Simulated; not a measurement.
# 3 SiF4 + 3 N2 in a periodic box: molecular dynamics, part 3 of 3

Purpose: to see how the packed molecules move, order and perhaps react. The start is relaxed first. Runs: 170 steps of 1 fs under a Langevin thermostat at 700 K; 300 steps of 1.5 fs under a Langevin thermostat at 700 K. The molecules were packed at random to 1.354 g/cm³.

DFT PBE+D3(BJ), plane waves, PAW, scalar-relativistic, no spin polarisation. The steps go on from the part before.

## Step 11: Snapshots as a file

Positions (Å) and forces (eV/Å):

```xyz
21
Lattice="7.862 0.000 0.000 0.000 7.862 0.000 0.000 0.000 7.862" Properties=species:S:1:pos:R:3:forces:R:3 pbc="T T T" time_fs=90.0 T=878 dE=-0.2576
Si    3.831    1.987    0.450   -0.160   -2.064   -1.231
F     5.044    2.896    0.543    1.249    2.038    0.688
F     2.542    2.181    1.269   -0.854    0.633    0.796
F     3.515    1.920   -1.078   -0.713    0.155   -0.770
F     4.417    0.583    0.818    0.205   -0.998    0.530
Si    1.675    5.201    5.378   -1.284   -2.387    1.185
F     2.325    3.962    4.628   -0.406    0.624   -0.496
F     1.503    4.634    6.857   -0.317    0.075   -0.233
F     2.606    6.390    5.480    1.768    2.033   -0.241
F     0.268    5.737    4.895    0.156   -0.408   -0.434
Si    6.485    5.684    1.647    0.135   -3.177    0.718
F     7.013    4.112    1.618    0.354    2.139    0.927
F     5.812    5.620    0.252   -0.618    1.153   -1.086
F     5.397    5.775    2.807    0.494    0.311   -0.364
F     7.598    6.782    1.824   -0.252   -0.246    0.059
N     2.455    6.248    1.256   -0.584    4.256   -0.563
N     2.612    5.197    1.410    0.750   -4.172    0.727
N     5.340    2.552    4.152   -0.153    2.316   -1.040
N     5.401    1.560    4.588    0.196   -2.332    0.968
N    -0.193    1.590    7.182    0.332   -1.377    0.237
N     0.051    0.522    7.379   -0.298    1.429   -0.378
21
Lattice="7.862 0.000 0.000 0.000 7.862 0.000 0.000 0.000 7.862" Properties=species:S:1:pos:R:3:forces:R:3 pbc="T T T" time_fs=180.0 T=583 dE=-0.3876
Si    3.915    1.825    0.397   -0.988   -2.568    1.062
F     5.004    2.888    0.738    0.091    0.714   -0.575
F     2.620    2.120    1.317    0.985   -0.036   -1.049
F     3.557    1.376   -1.075   -0.442    1.610   -0.550
F     4.532    0.391    0.742    0.252    0.461    1.046
Si    1.623    5.143    5.390   -2.273    1.181   -1.142
F     2.116    3.963    4.568    1.107   -1.733   -1.616
F     1.698    4.626    6.827   -0.199   -0.393    2.271
F     2.404    6.460    5.232    0.975    1.041   -0.064
F     0.144    5.465    4.867    0.372   -0.186    0.542
Si    6.511    5.606    1.667   -0.427    1.315    2.231
F     7.151    4.199    1.993    0.040    0.211   -0.584
F     5.901    5.857    0.247    0.040   -0.595   -0.291
F     5.379    5.830    2.809    0.764   -0.304   -1.034
F     7.570    6.781    1.915   -0.211   -0.648   -0.261
N     2.611    6.249    1.145    0.136   -1.254    2.289
N     2.689    5.721    2.131   -0.293    1.238   -2.308
N     5.183    2.211    3.638    1.190   -0.384    1.884
N     5.784    2.045    4.566   -1.247    0.379   -1.896
N    -0.298    1.827    7.288    0.103   -2.828   -1.009
N    -0.283    0.767    6.912    0.025    2.779    1.054
21
Lattice="7.862 0.000 0.000 0.000 7.862 0.000 0.000 0.000 7.862" Properties=species:S:1:pos:R:3:forces:R:3 pbc="T T T" time_fs=270.0 T=873 dE=0.0093
Si    3.715    1.766    0.557    0.411   -0.443    0.304
F     4.911    2.725    0.965   -0.989    0.405   -0.794
F     2.365    1.878    1.297   -1.181    1.014    1.577
F     3.147    1.715   -0.890    0.730    0.400   -1.384
F     4.247    0.379    1.000    0.777   -1.309    0.017
Si    1.284    4.836    5.253   -1.041   -1.252   -1.925
F     1.901    3.705    4.353    0.017   -0.138   -0.455
F     1.247    4.247    6.650   -0.346   -0.966    2.706
F     2.161    6.066    5.274    1.575    2.354   -0.112
F    -0.169    5.210    4.771   -0.141   -0.090    0.034
Si    6.582    5.433    1.910   -5.005    0.531   -0.415
F     6.932    3.966    2.078    0.950   -2.101    0.238
F     6.123    5.691    0.412    0.274    0.004    0.202
F     5.332    5.813    2.881    0.788   -0.506   -0.835
F     7.676    6.354    2.337    2.613    2.471    0.690
N     2.356    6.040    1.115    0.314    0.326   -1.445
N     2.191    5.740    2.151    0.231   -0.457    1.295
N     5.479    2.181    3.559    0.989   -0.042   -3.204
N     5.168    2.130    4.590   -1.014   -0.128    3.535
N    -0.569    1.774    7.293   -2.659    5.288    1.790
N    -0.109    0.868    6.980    2.709   -5.361   -1.817
21
Lattice="7.862 0.000 0.000 0.000 7.862 0.000 0.000 0.000 7.862" Properties=species:S:1:pos:R:3:forces:R:3 pbc="T T T" time_fs=360.0 T=716 dE=-0.1113
Si    3.688    1.756    0.460   -0.839    1.133   -1.037
F     4.796    2.805    0.699    1.011    0.660   -0.352
F     2.667    2.024    1.571   -2.059    0.809    1.129
F     3.095    1.933   -1.004    0.481   -0.571    0.532
F     4.114    0.345    0.849    1.260   -2.359   -0.332
Si    1.256    4.707    5.327    0.809   -0.342    0.298
F     1.800    3.718    4.266    0.259   -0.579   -1.249
F     1.502    3.867    6.645   -0.352    0.833    0.457
F     2.037    6.064    5.187    0.024    0.092    0.395
F    -0.259    4.973    5.121   -0.909    0.210    0.022
Si    6.537    5.319    1.676   -2.556   -0.649   -1.424
F     6.863    3.793    1.759    0.514   -0.345   -0.283
F     5.715    5.690    0.300    1.927   -0.260    1.064
F     5.421    5.597    2.711   -0.863    0.390    1.214
F     7.805    6.051    2.160    0.845    1.147   -0.233
N     2.223    5.828    0.726    1.267   -1.680    4.057
N     2.494    5.408    1.749   -0.882    1.673   -4.168
N     5.526    1.961    4.196    0.381   -1.831   -0.929
N     5.324    2.920    4.668   -0.427    1.805    0.923
N    -0.514    1.712    7.657    0.297   -1.386   -0.735
N    -0.353    0.717    7.183   -0.189    1.250    0.648
21
Lattice="7.862 0.000 0.000 0.000 7.862 0.000 0.000 0.000 7.862" Properties=species:S:1:pos:R:3:forces:R:3 pbc="T T T" time_fs=450.0 T=740 dE=-0.3280
Si    3.655    1.694    0.203   -2.411   -0.367    1.371
F     4.707    2.865    0.335   -0.331   -0.203   -0.404
F     2.463    1.955    1.305    1.309    0.039   -1.284
F     2.929    1.532   -1.216    0.855    0.262    0.775
F     4.248    0.300    0.658    0.335    0.223   -0.353
Si    1.244    4.584    5.443    0.587    0.267   -1.379
F     1.798    3.603    4.296    0.134    1.016    0.499
F     1.027    3.597    6.633    0.217    0.295    0.943
F     2.151    5.916    5.701   -0.930   -1.794   -0.139
F    -0.192    5.038    4.963    0.001    0.325    0.057
Si    6.591    5.429    1.981    0.351   -1.857   -1.352
F     7.130    3.816    1.895   -0.721    3.458    0.393
F     6.078    5.846    0.491    0.432   -0.577    1.496
F     5.416    5.441    3.038    0.386    0.102   -0.249
F     7.681    6.532    2.359   -0.380   -0.783   -0.009
N     2.143    5.381    1.180    0.528   -0.085    0.451
N     2.865    5.273    2.011   -0.599    0.075   -0.588
N     5.774    1.691    4.243   -1.623    1.461    1.240
N     5.066    2.342    4.820    1.669   -1.422   -1.344
N    -0.594    1.752    8.179   -0.219   -1.800   -2.253
N    -0.750    1.140    7.251    0.411    1.364    2.130
```

On run 2: Against a set 700 K the second half averages 740 K with a spread of 91 K (in equilibrium 21 atoms would scatter by about 125 K, over a far longer run). Over the second half N atoms stand 1.0 Å (root mean square) from where they began, and the farthest move is 1.7 Å.

## Step 12: Summary of results

The summary covers parts 1 to 3.

| quantity | value |
| --- | --- |
| relaxation of the start | 11 moves, 1.114 eV lower |
| run 1: length | 170 steps of 1 fs |
| run 1: temperature, first and last step | 667 and 651 K |
| run 1: temperature, second half | mean 647 K, from 402 to 893 K |
| run 1: potential energy, second half | +63 meV/atom from this run's first step |
| run 1: mean square displacement, second half | N 0.521, F 0.203, Si 0.020 Å² |
| run 2: length | 300 steps of 1.5 fs |
| run 2: temperature, first and last step | 667 and 740 K |
| run 2: temperature, second half | mean 740 K, from 538 to 979 K |
| run 2: potential energy, second half | -9 meV/atom from this run's first step |
| run 2: mean square displacement, second half | N 1.1, F 0.213, Si 0.085 Å² |

**Reading.** Mean temperatures of the second halves: 647 K, 740 K. In the last run: over the second half N atoms stand 1.0 Å (root mean square) from where they began, and the farthest move is 1.7 Å. Averages from a run of 450 fs with 21 atoms are rough. Accuracy level and mesh were kept low to afford the steps.

Wall times with 21 atoms in the input: PBE-D3(BJ) relaxation, 42 s; PBE-D3(BJ) dynamics run (2 runs), 7 to 14 min each. They ran on one thread (processor not recorded). Launch command: `dft run input.yaml --threads 1 --pin off --max-ram 3072MiB --backend cpu --events-out ev --progress --plain --runs-dir out`. The times give a sense of scale, and aren't a controlled comparison. The program was a development build.
